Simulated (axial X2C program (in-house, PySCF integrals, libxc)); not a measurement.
**TeGe⁻: bond curves with and without spin–orbit coupling**

What are the state, bond length, wavenumber and bond energy of TeGe⁻, and what does spin–orbit coupling change?

Program: an in-house X2C program for linear molecules on PySCF integrals. Level of theory: all-electron X2C, Te dyall-acv3z, Ge dyall-acv3z. These are calculated values, not measurements.

## (1) Set-up

Contents of task.json:

```json
{"zs": [52, 32], "q": -1, "bas": ["dyall-acv3z", "dyall-acv3z"], "levels": ["PBE0", "HF", "M06"], "cc": true, "r0": 2.39, "thr": -1.0, "nmax": 90, "npts": 10, "nst": 2, "ntry": 6}
```

Keys: zs atomic numbers; q charge; bas basis sets; levels methods (HF also brings MP2); cc coupled cluster on or off; r0 starting distance in Å; thr threshold in hartree for freezing inner shells (an s shell follows its p shell); nmax most natural virtual spinors; npts points asked for on the curve; nst determinants followed; ntry starts of the search.

Run with:

```console
python so2c.py task.json out
```

Spin-free means the one-electron spin-free X2C Hamiltonian; two-component (2c) means X2C with spin–orbit coupling and atomic mean-field two-electron Coulomb and Gaunt terms. Basis: Te dyall-acv3z contracted to [12s13p9d5f1g], Ge dyall-acv3z contracted to [10s10p8d5f1g]; Gaussian nuclei, density fitting. Masses: Te 129.906 u, Ge 73.921 u.

Notation: σ, π±, δ± give the projection m of an orbital's angular momentum (0, ±1, ±2), α and β its spin, Λ and M_S the sums; ω is the projection of a spinor's total angular momentum and Ω the sum. Logs are in hartree.

The results follow Hamiltonian by Hamiltonian and level by level.

## (2) State search with PBE0

PBE0 moves the distance from 2.390 Å to 2.469 Å and compares determinants there.

Spin-free determinants:

| ΔE (eV) | state | open shells |
| --- | --- | --- |
| 0.00 | M_S = 1/2, Λ = 1 | beyond closed shells: π+α |
| 1.48 | M_S = 1/2, Λ = 0 | beyond closed shells: σα |
| 1.92 | M_S = 3/2, Λ = 1 | beyond closed shells: 2 × π+α, π+β, 2 × π-α |
| 2.06 | M_S = 3/2, Λ = 0 | beyond closed shells: σα, π+α, π-α |
| 2.50 | M_S = 1/2, Λ = 0 | beyond closed shells: σβ, π+α, π-α |
| 2.67 | M_S = 1/2, Λ = 3 | beyond closed shells: 2 × π+α, 2 × π+β, π-α |
| 2.67 | M_S = 1/2, Λ = 1 | beyond closed shells: π+α, 2 × π+β, 2 × π-α |

Two-component determinants:

```csv
ΔE (eV),state,open shells
0.00,Ω = 1/2,excess of +ω over −ω: ω = 1/2
0.19,Ω = 3/2,excess of +ω over −ω: ω = 3/2
1.82,Ω = 5/2,"excess of +ω over −ω: ω = -1/2, 2 × ω = 3/2"
2.15,Ω = 1/2,"excess of +ω over −ω: 2 × ω = -1/2, ω = 3/2"
2.44,Ω = 3/2,excess of +ω over −ω: ω = 3/2
2.57,Ω = 7/2,"excess of +ω over −ω: ω = 1/2, 2 × ω = 3/2"
2.81,Ω = 5/2,"excess of +ω over −ω: 2 × ω = 1/2, ω = 3/2"
```

## (3) PBE0, spin-free

State followed: M_S = 1/2, Λ = 1 (beyond closed shells: π+α). The scan is laid around 2.469 Å, a first estimate of the minimum, and this SCF restarts from the orbitals of the search.

Output at 2.469 Å:

```text
spin-free X2C-1e  PBE0
basis functions 264  fitting functions 1386  grid points 5799
iter        total energy     max residual
   1      -8892.166605158     1.62e-05
   2      -8892.166605146     2.83e-05
   3      -8892.166605167     3.83e-06
   4      -8892.166605167     2.39e-06
converged
one-electron -12975.28883985  Coulomb 3983.96889008  exact exchange -63.36250768  xc functional -194.12686906  nuclear repulsion 356.64272133
```

Along the bond, energies from the lowest point:

| R (Å) | E (eV) | μ (D) | HOMO (eV) | LUMO (eV) | iterations |
| --- | --- | --- | --- | --- | --- |
| 2.148 | 0.9066 | -2.11 | 1.12 | 2.46 | 13 |
| 2.247 | 0.3673 | -1.64 | 0.94 | 2.34 | 12 |
| 2.321 | 0.1407 | -1.29 | 0.81 | 2.23 | 12 |
| 2.395 | 0.0273 | -0.95 | 0.68 | 2.11 | 13 |
| 2.469 | 0.0000 | -0.62 | 0.54 | 2.00 | 4 |
| 2.555 | 0.0490 | -0.26 | 0.39 | 1.86 | 14 |
| 2.642 | 0.1607 | 0.08 | 0.24 | 1.71 | 14 |
| 2.753 | 0.3650 | 0.48 | 0.06 | 1.53 | 15 |
| 2.889 | 0.6657 | 0.83 | -0.13 | 1.33 | 15 |
| 3.086 | 1.1228 | 0.92 | -0.34 | 1.09 | 17 |

Dipoles are positive if Ge is the positive end and refer to the centre of mass.

Outer orbitals at the reference distance:

```tsv
symmetry	occupied	ε (eV)	atomic character
δ+α	yes	-27.56	100% Ge d
δ-α	yes	-27.53	100% Ge d
π+α	yes	-27.47	100% Ge d
σα	yes	-27.46	100% Ge d
δ-β	yes	-27.46	100% Ge d
δ+β	yes	-27.46	100% Ge d
π-α	yes	-27.45	100% Ge d
σβ	yes	-27.43	100% Ge d
π+β	yes	-27.42	100% Ge d
π-β	yes	-27.42	100% Ge d
σα	yes	-11.70	60% Te s, 18% Ge s, 10% Ge p
σβ	yes	-11.55	62% Te s, 15% Ge s, 10% Ge p
σα	yes	-7.66	52% Ge s, 19% Te p, 16% Te s
σβ	yes	-6.98	53% Ge s, 22% Te p, 13% Te s
σα	yes	-2.07	46% Te p, 40% Ge p, 8% Ge s
π+α	yes	-1.92	62% Te p, 30% Ge p, 4% Ge d
σβ	yes	-1.87	45% Te p, 39% Ge p, 10% Ge s
π-α	yes	-1.64	65% Te p, 26% Ge p, 5% Ge d
π+β	yes	-1.50	72% Te p, 18% Ge p, 6% Ge d
π-β	yes	-1.50	72% Te p, 18% Ge p, 6% Ge d
π+α	yes	0.54	51% Ge p, 20% Te p, 12% Te d
π-α	no	2.00	55% Ge p, 16% Te p, 13% Te d
π-β	no	2.62	64% Ge p, 14% Te d, 10% Ge d
π+β	no	2.62	64% Ge p, 14% Te d, 10% Ge d
σα	no	2.66	81% Ge p, 14% Te p, 2% Ge d
```

PBE0 fields in the half plane through the axis: z from -2.4 to 4.8 Å across, distance from the axis 0.15 to 2.25 Å upwards; Te lies at z = 0 and Ge at z = 2.469 Å; the ELF is damped to zero where the density is low.

log10 density (e/bohr³). Ten even steps from ' ' (-3.81 ) to '@' (1.83 ):
```
      ......::::::::::......................      
    ....::::::::::::::::::::::::::::::::......    
  ....::::::------------::::::::----::::::::....  
  ..::::------======--------------------::::::..  
....::----==============------========----::::....
..::::----==++++++++++==========++++====----::::..
..::::--====++**##**++======++**##**++====--::::..
..::----==++**##@@##**++====++##@@%%**====--::::..
```

ELF. Ten even steps from '0' (0.01 ) to '9' (0.83 ):
```
0002345665421112345442100
0023567877642223567764210
0135789998764335688886420
0246899998875456789998631
1357998656777555568999741
1368984332367632224899852
1368853797248513752599862
1468835696537518284389863
```

Re = 2.460 Å, ωe = 265.5 cm⁻¹, ωexe = 0.55 cm⁻¹, Be = 0.05914 cm⁻¹, De = 3.30 eV, μ = -0.66 D.

## (4) HF, spin-free

Output at 2.469 Å:

```text
spin-free X2C-1e  HF
basis functions 264  fitting functions 1386  grid points 5799
iter        total energy     max residual
   1      -8888.127259141     2.93e-01
   2      -8888.164452164     6.84e-03
   3      -8888.165961805     4.39e-03
   4      -8888.166307879     1.39e-03
   5      -8888.166460607     9.01e-04
   6      -8888.166524220     6.19e-04
   7      -8888.166547972     3.49e-04
   8      -8888.166560714     2.88e-04
   9      -8888.166567294     3.03e-04
  10      -8888.166573597     2.34e-04
  11      -8888.166581234     1.43e-04
  12      -8888.166584140     3.68e-05
  13      -8888.166584565     9.54e-06
  14      -8888.166584599     7.02e-06
  15      -8888.166584605     5.26e-06
  16      -8888.166584606     2.66e-06
converged
one-electron -12974.43410999  Coulomb 3983.24242766  exact exchange -253.61762361  xc functional 0.00000000  nuclear repulsion 356.64272133
```

No constants are quoted: the dipole of the solution doesn't run smoothly along the scan, a sign that its character may change, so the fit is set aside.

## (5) M06, spin-free

Output at 2.469 Å:

```text
spin-free X2C-1e  M06
basis functions 264  fitting functions 1386  grid points 5799
iter        total energy     max residual
   1      -8892.889742059     1.66e-01
   2      -8892.897430732     8.34e-03
   3      -8892.891479800     1.59e-02
   4      -8892.899358213     2.36e-03
   5      -8892.899508104     1.65e-03
   6      -8892.899586975     7.08e-04
   7      -8892.899612314     2.82e-04
   8      -8892.899627064     1.37e-04
   9      -8892.899628811     4.96e-05
  10      -8892.899628972     1.93e-05
  11      -8892.899628986     6.19e-06
  12      -8892.899628987     9.63e-07
converged
one-electron -12974.42539483  Coulomb 3983.11055882  exact exchange -68.43312742  xc functional -189.79438689  nuclear repulsion 356.64272133
```

Re = 2.477 Å, ωe = 260.4 cm⁻¹, ωexe = 0.535 cm⁻¹, Be = 0.05833 cm⁻¹, De = 3.37 eV, μ = -0.88 D.

## (6) MP2 and beyond, spin-free

Correlated methods: 11 electrons correlated (frozen shells, counted by type: Te 4 s, 3 p, 2 d; Ge 3 s, 2 p, 1 d), 347 virtual spinors in MP2, 90 natural virtuals in coupled cluster.

Output of the correlated part at 2.469 Å:

```text
correlated 11  virtual 347  natural virtual 90  E(MP2) -0.225995788  MP2 remainder -0.011228060
iter   CCSD correlation   residual
   1     -0.227810890   1.44e-01
   2     -0.235090702   6.11e-02
   3     -0.237503160   2.98e-02
   4     -0.237738290   1.38e-02
   5     -0.237919251   6.56e-03
   6     -0.237949328   2.91e-03
   7     -0.237962608   1.25e-03
   8     -0.237973017   6.28e-04
   9     -0.237970242   2.85e-04
  10     -0.237972904   1.02e-04
  11     -0.237972586   3.07e-05
  12     -0.237973027   1.13e-05
  13     -0.237973030   4.20e-06
(T) -0.014728416  T1 0.0420  D1 0.0911  max T2 0.070
```

T1 in the output is the amplitude norm over the root of the electron number; divide by √2 for the Lee–Taylor value.

MP2: No constants are quoted: the dipole of the HF reference doesn't run smoothly along the scan, a sign that its character may change, so the fit is set aside.

CCSD: No constants are quoted: the dipole of the HF reference doesn't run smoothly along the scan, a sign that its character may change, so the fit is set aside.

CCSD(T): No constants are quoted: the dipole of the HF reference doesn't run smoothly along the scan, a sign that its character may change, so the fit is set aside.

## (7) A higher determinant, spin-free

State: M_S = 1/2, Λ = 0 (beyond closed shells: σα).

Output at the reference distance:

```text
spin-free X2C-1e  PBE0
basis functions 264  fitting functions 1386  grid points 5799
iter        total energy     max residual
   1      -8892.112368358     5.16e-06
   2      -8892.112368362     6.05e-06
   3      -8892.112368363     5.93e-06
converged
one-electron -12967.41316071  Coulomb 3976.01818169  exact exchange -63.32838123  xc functional -194.03172945  nuclear repulsion 356.64272133
```

```csv
R (Å),E above the lowest PBE0 point (eV)
2.148,1.916
2.247,1.544
2.321,1.431
2.395,1.419
2.469,1.476
2.555,1.597
2.642,1.750
2.753,1.966
2.889,2.223
```

No constants are quoted: the dipole of the solution doesn't run smoothly along the scan, a sign that its character may change, so the fit is set aside.

## (8) The spin-free curves together

Energy (eV) of the followed determinant, spin-free, from each level's lowest point:

| R (Å) | PBE0 | HF (dipole not smooth) | MP2 (HF's dipole not smooth) | CCSD (HF's dipole not smooth) | CCSD(T) (HF's dipole not smooth) | M06 |
| --- | --- | --- | --- | --- | --- | --- |
| 2.148 | 0.907 | 1.022 | 1.001 | n/a | n/a | 0.996 |
| 2.247 | 0.367 | 0.433 | 0.417 | 0.443 | 0.468 | 0.423 |
| 2.321 | 0.141 | 0.179 | 0.167 | 0.184 | 0.202 | 0.175 |
| 2.395 | 0.027 | 0.044 | 0.038 | 0.046 | 0.055 | 0.043 |
| 2.469 | 0.000 | 0.000 | 0.000 | 0.000 | 0.000 | 0.000 |
| 2.555 | 0.049 | 0.035 | 0.043 | 0.033 | 0.023 | 0.032 |
| 2.642 | 0.161 | 0.138 | 0.159 | 0.137 | 0.118 | 0.130 |
| 2.753 | 0.365 | 0.265 | 0.766 | 0.422 | 0.412 | 0.319 |
| 2.889 | 0.666 | 0.395 | 1.110 | n/a | n/a | 0.609 |
| 3.086 | 1.123 | 0.577 | 1.468 | n/a | n/a | 1.077 |

[end of part 1 of 2]

Cost: 8 of the runs behind this (inputs of 2 atoms) needed 10 to 96 s of wall time each (median 18 s), on one thread of Arm Neoverse V1 or Intel Xeon 6975P-C (Granite Rapids). The hosts were shared with other jobs, which can slow a run.
